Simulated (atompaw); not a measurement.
# A PAW (atompaw) potential for iron, from input to tests

Task: generate the file, and judge it by its logarithmic derivatives, its ghosts and its cutoff.

Method: atompaw 4.2.0.5, PBE, scalar-relativistic.

## (1) Starting point

The settings as typed:

```
element                 : iron (Fe, Z = 26)
type                    : PAW
frozen core             : [Ne]
valence charge          : 16
reference configuration : 3s2 3p6 3d6 4s2 4p0
partial waves           : 3s (bound): rc 1.35 bohr; 4s (bound): rc 1.15 bohr; 3p (bound): rc 0.90 bohr; 4p (bound, empty): rc 1.90 bohr; 3d (bound): rc 1.90 bohr; 3d channel at -0.1 Ry: rc 1.90 bohr
local potential         : bessel scheme, radius 1.30 bohr
core correction         : smooth core density matched at 1.30 bohr
augmentation charge     : sinc compensation charge, radius 1.65 bohr; PAW radius 1.90 bohr; waves and projectors: custom rrkj gramschmidtortho
```

The outer shells as boxes (Hund's rule for the drawing; the calculation is spin-unpolarised):

```
[Ne] core
3s [↑↓]
3p [↑↓][↑↓][↑↓]
3d [↑↓][↑ ][↑ ][↑ ][↑ ]
4s [↑↓]
4p [  ][  ][  ]
```

An earlier all-electron run gives the scale for the radii.

All-electron outer shells of the reference configuration (PBE, scalar-relativistic, ld1.x):

| shell | level (eV) | outermost node (bohr) | outermost maximum (bohr) |
| --- | --- | --- | --- |
| 2s | -819.73 | 0.08 | 0.22 |
| 2p | -698.45 | – | 0.18 |
| 3s | -94.02 | 0.33 | 0.70 |
| 3p | -60.04 | 0.30 | 0.72 |
| 3d | -7.50 | – | 0.71 |
| 4s | -5.29 | 1.00 | 2.41 |
| 4p | -1.33 | 1.10 | 3.33 |

## (2) The generation run

Fe.input reads:

```
Fe 26
GGA-PBE scalarrelativistic loggrid 1500 logderivrange -9 5 351
4 4 3 0 0 0
4 1 0
3 2 6
0 0 0
c
c
v
v
c
v
v
v
2
1.90 1.65 1.30 1.30
n
n
y
-0.1
n
custom rrkj gramschmidtortho sinc
bessel
1.35
1.15
0.90
1.90
1.90
1.90
PWSCFOUT
UPFDX 0.0125d0 UPFXMIN -7.d0 UPFZMESH 26.d0
END
```

On the command line:

```
$ atompaw < Fe.input > Fe.log
```

Output in the file Fe (summary file):

```text
 Completed calculations for Fe (AE)

 Exchange-correlation type: GGA, Perdew-Burke-Ernzerhof

 Radial integration grid is logarithmic 
 r0 =   3.1899155E-04 h =   8.2937802E-03   n =      1500 rmax =   8.0000000E+01

 Scalar relativistic calculation

 AEatom converged in  44 iterations
   nz     =  26.00
   delta  =       8.348719694092E-17

 All Electron Orbital energies:         
  n  l      occupancy      energy
  1  0      2.0000000E+00 -5.1441148E+02
  2  0      2.0000000E+00 -6.0248777E+01
  3  0      2.0000000E+00 -6.9101824E+00
  4  0      2.0000000E+00 -3.8896491E-01
  2  1      6.0000000E+00 -5.1335400E+01
  3  1      6.0000000E+00 -4.4130689E+00
  4  1      0.0000000E+00 -9.7406448E-02
  3  2      6.0000000E+00 -5.5160240E-01

 Total energy
   Total                    :    -2544.89956651173588

 ---
 Completed calculations for Fe (SC)

 Exchange-correlation type: GGA, Perdew-Burke-Ernzerhof

 Radial integration grid is logarithmic 
 r0 =   3.1899155E-04 h =   8.2937802E-03   n =      1500 rmax =   8.0000000E+01

 Scalar relativistic calculation

 SCatom converged in   2 iterations
   nz     =  26.00
   delta  =       1.089726789127E-17

 Valence Electron Orbital energies:         
  n  l      occupancy      energy
   3  0      2.0000000E+00 -6.9101824E+00
   4  0      2.0000000E+00 -3.8896491E-01
   3  1      6.0000000E+00 -4.4130689E+00
   4  1      0.0000000E+00 -9.7406448E-02
   3  2      6.0000000E+00 -5.5160240E-01

 Total energy
   Total                    :    -2544.89956651219063
   Valence                  :     -328.60271699223858

 PAW parameters: 
       lmax =            2
         rc =    1.9148952956678089     
        irc =         1050
   rc_shape =    1.6630336874433231     
    rc_vloc =    1.3074408448104506     
    rc_core =    1.3074408448104506     
   Vloc: truncated form - Vps(r)=A.sin(qr)/r for r<rc
   Projector type: RRKJ pseudization + Gram-Schmidt ortho.
   Sinc^2 compensation charge shape zeroed at   1.6630E+00

 Number of basis functions     6
 No.   n  nodes  l      Energy         Cp coeff         Occ
  1    3    2    0   -0.6910182E+01  0.1000000E+01  0.2000000E+01
  2    4    3    0   -0.3889649E+00  0.4731460E+00  0.2000000E+01
  3    3    1    1   -0.4413069E+01  0.1000000E+01  0.6000000E+01
  4    4    2    1   -0.9740645E-01  0.9433950E+00  0.0000000E+00
  5    3    0    2   -0.5516024E+00  0.1000000E+01  0.6000000E+01
  6  999    1    2   -0.1000000E+00  0.5889123E-01  0.0000000E+00

 Eigenvalues of overlap operator (in the basis of projectors):
    1        6.36327847E-03
    2        2.23086184E-01
    3        5.02698364E-01
    4        1.32579563E+01
    5        2.65084800E+01
    6        8.97763828E+02

 Orbital leakage outside PAW augmentation regions
   orb  is_core?  %out_of_sphere
   1 0    T          -0.00
   2 0    T           0.00
   3 0    F           0.40
   4 0    F          83.62
   2 1    T           0.00
   3 1    F           1.09
   4 1    F          95.30
   3 2    F          11.74

 Summary of PAW energies
   Total valence energy     :   -328.60272743734674
   Smooth energy            :     63.15728451295864
   One center               :   -391.76001195030540
   Smooth kinetic           :     78.68131067330241
   Vloc energy              :     -1.70121613542112
   Smooth exch-corr         :    -20.36778453184933
   One-center xc            :    -90.71895187522065
```

Wall time 5.6 s (1 thread, shared host).

All-electron and pseudo partial waves u(r) = r·R(r), from the program's wave files:

| r (bohr) | 4p AE | 4p PS | 3s AE | 3s PS |
| --- | --- | --- | --- | --- |
| 0.073 | 0.0690 | -0.0001 | 0.0355 | 0.2435 |
| 0.146 | 0.1007 | -0.0003 | -0.5840 | 0.4773 |
| 0.219 | 0.0648 | -0.0007 | -0.5973 | 0.6925 |
| 0.292 | -0.0012 | -0.0009 | -0.2281 | 0.8811 |
| 0.365 | -0.0681 | -0.0007 | 0.2422 | 1.0370 |
| 0.438 | -0.1212 | 0.0000 | 0.6580 | 1.1557 |
| 0.512 | -0.1559 | 0.0015 | 0.9647 | 1.2359 |
| 0.585 | -0.1714 | 0.0042 | 1.1479 | 1.2755 |
| 0.658 | -0.1710 | 0.0083 | 1.2302 | 1.2780 |
| 0.731 | -0.1579 | 0.0141 | 1.2364 | 1.2474 |
| 0.804 | -0.1356 | 0.0218 | 1.1903 | 1.1891 |
| 0.877 | -0.1069 | 0.0316 | 1.1116 | 1.1095 |
| 0.950 | -0.0741 | 0.0436 | 1.0152 | 1.0154 |
| 1.023 | -0.0390 | 0.0577 | 0.9116 | 0.9137 |
| 1.096 | -0.0027 | 0.0741 | 0.8079 | 0.8102 |
| 1.169 | 0.0336 | 0.0925 | 0.7087 | 0.7101 |
| 1.242 | 0.0692 | 0.1127 | 0.6166 | 0.6170 |
| 1.315 | 0.1039 | 0.1345 | 0.5327 | 0.5328 |
| 1.388 | 0.1371 | 0.1576 | 0.4579 | 0.4579 |
| 1.462 | 0.1692 | 0.1819 | 0.3909 | 0.3909 |
| 1.535 | 0.1991 | 0.2064 | 0.3330 | 0.3330 |
| 1.608 | 0.2272 | 0.2309 | 0.2829 | 0.2829 |
| 1.681 | 0.2536 | 0.2552 | 0.2397 | 0.2397 |
| 1.754 | 0.2783 | 0.2787 | 0.2025 | 0.2025 |
| 1.827 | 0.3012 | 0.3013 | 0.1708 | 0.1708 |
| 1.900 | 0.3224 | 0.3224 | 0.1438 | 0.1438 |

## (3) Logarithmic derivatives

Taken from the files of the generation run. The phase is arctan(r·u′/u) with u = r·R, unwrapped, with energies in Ry. A pole is an energy at which the radial function vanishes at the test radius. The pseudo phase is shifted by a multiple of π to meet the all-electron one at the reference energy. Levels narrower than the energy grid can be missing from the poles. The last column is the largest difference on the grid between −1 and +1 Ry.

```tsv
channel	radius (bohr)	reference (Ry)	poles AE	poles PS	window around the reference with phases within 0.05 rad (Ry)	largest difference near zero (rad)
s	1.92	-0.39	-6.82	-6.82	the whole range	0.000
p	1.92	-0.10	-4.25	-4.25	below 1.5	0.007
d	1.92	-0.55	-0.07	-0.07	below 3.0	0.000
```

Phases (rad) along the scan:

| E (Ry) | p AE | p PS | s AE | s PS |
| --- | --- | --- | --- | --- |
| -9.00 | 1.383 | 1.380 | 1.368 | 1.368 |
| -8.52 | 1.376 | 1.374 | 1.356 | 1.356 |
| -8.04 | 1.368 | 1.366 | 1.339 | 1.339 |
| -7.56 | 1.359 | 1.357 | 1.301 | 1.301 |
| -7.08 | 1.348 | 1.345 | 0.946 | 0.946 |
| -6.60 | 1.334 | 1.332 | -1.693 | -1.693 |
| -6.12 | 1.315 | 1.313 | -1.756 | -1.756 |
| -5.64 | 1.286 | 1.283 | -1.783 | -1.783 |
| -5.16 | 1.222 | 1.218 | -1.803 | -1.803 |
| -4.68 | 0.806 | 0.798 | -1.822 | -1.822 |
| -4.20 | -1.603 | -1.604 | -1.843 | -1.843 |
| -3.72 | -1.740 | -1.742 | -1.866 | -1.866 |
| -3.24 | -1.791 | -1.793 | -1.894 | -1.894 |
| -2.76 | -1.826 | -1.828 | -1.928 | -1.928 |
| -2.28 | -1.859 | -1.861 | -1.973 | -1.973 |
| -1.80 | -1.896 | -1.897 | -2.032 | -2.032 |
| -1.32 | -1.939 | -1.940 | -2.117 | -2.117 |
| -0.84 | -1.994 | -1.995 | -2.248 | -2.248 |
| -0.36 | -2.070 | -2.070 | -2.463 | -2.463 |
| 0.12 | -2.181 | -2.182 | -2.834 | -2.833 |
| 0.60 | -2.359 | -2.361 | -3.373 | -3.373 |
| 1.08 | -2.661 | -2.677 | -3.860 | -3.860 |
| 1.56 | -3.146 | -3.197 | -4.162 | -4.162 |
| 2.04 | -3.682 | -3.759 | -4.338 | -4.338 |
| 2.52 | -4.052 | -4.127 | -4.449 | -4.449 |
| 3.00 | -4.268 | -4.337 | -4.524 | -4.523 |
| 3.48 | -4.400 | -4.464 | -4.578 | -4.578 |
| 3.96 | -4.487 | -4.550 | -4.620 | -4.620 |
| 4.44 | -4.549 | -4.613 | -4.653 | -4.653 |
| 4.92 | -4.595 | -4.663 | -4.681 | -4.681 |

## (4) Plane-wave convergence, by spherical Bessel functions

A separate test, outside the generator: the pseudo-atom's Hamiltonian at the reference potential is diagonalised in spherical Bessel functions j_l(qr) that vanish at 20 bohr, with q² up to the cutoff.

All-electron valence levels (Ry): 3s -6.9102, 4s -0.3890, 3p -4.4131, 4p -0.0974, 3d -0.5516. The lowest levels of each channel (Ry) by cutoff; the last column sums, over occupied levels, occupation times the distance from the level at 400 Ry. A positive value at high cutoff is not a bound level.

| cutoff (Ry) | s #1 | s #2 | p #1 | p #2 | d #1 | f #1 | Σ f·Δε (mRy) |
| --- | --- | --- | --- | --- | --- | --- | --- |
| 8 | -6.0404 | -0.2893 | -0.0953 | 0.0478 | -0.0333 | 0.1109 | 30954.2 |
| 21 | -6.8804 | -0.3749 | -1.1590 | -0.0973 | -0.5390 | 0.1109 | 19687.1 |
| 45 | -6.9097 | -0.3877 | -4.2172 | -0.0974 | -0.5515 | 0.1109 | 1178.6 |
| 70 | -6.9102 | -0.3889 | -4.3931 | -0.0974 | -0.5516 | 0.1109 | 119.3 |
| 100 | -6.9102 | -0.3890 | -4.4122 | -0.0974 | -0.5516 | 0.1109 | 4.7 |
| 120 | -6.9102 | -0.3890 | -4.4124 | -0.0974 | -0.5516 | 0.1109 | 2.9 |
| 180 | -6.9102 | -0.3890 | -4.4128 | -0.0974 | -0.5516 | 0.1109 | 0.8 |
| 230 | -6.9102 | -0.3890 | -4.4129 | -0.0974 | -0.5516 | 0.1109 | 0.4 |
| 400 | -6.9102 | -0.3890 | -4.4129 | -0.0974 | -0.5516 | 0.1109 | 0.0 |

The sum stays within 10 mRy from 100 Ry and within 1 mRy from 180 Ry. The sum leaves out empty levels, which can need more. Ghost test: no level below the all-electron spectrum of its channel (s, p, d, f tested).

## (5) Results

| quantity | value |
| --- | --- |
| cutoffs for 10 and 1 mRy, occupied levels | 100 Ry and 180 Ry |
| bound ghosts | none found |
| largest phase difference near zero energy, channels read | 0.007 rad |
| lowest eigenvalue of the overlap (Bessel basis) | 0.108 (s) |
| share of valence orbitals outside the PAW sphere | 3s 0 %, 4s 84 %, 3p 1 %, 4p 95 %, 3d 12 % |
| UPF file | written |

What this shows: By its cutoff, 100 Ry for the looser tolerance, it is hard. The slowest occupied level is 3p: taken alone it needs 100 Ry to come within 1 mRy, against 50 Ry for 4s. The Bessel-basis test finds no level below the valence levels. Near zero energy the phases of the channels with partial waves agree within 0.007 rad.
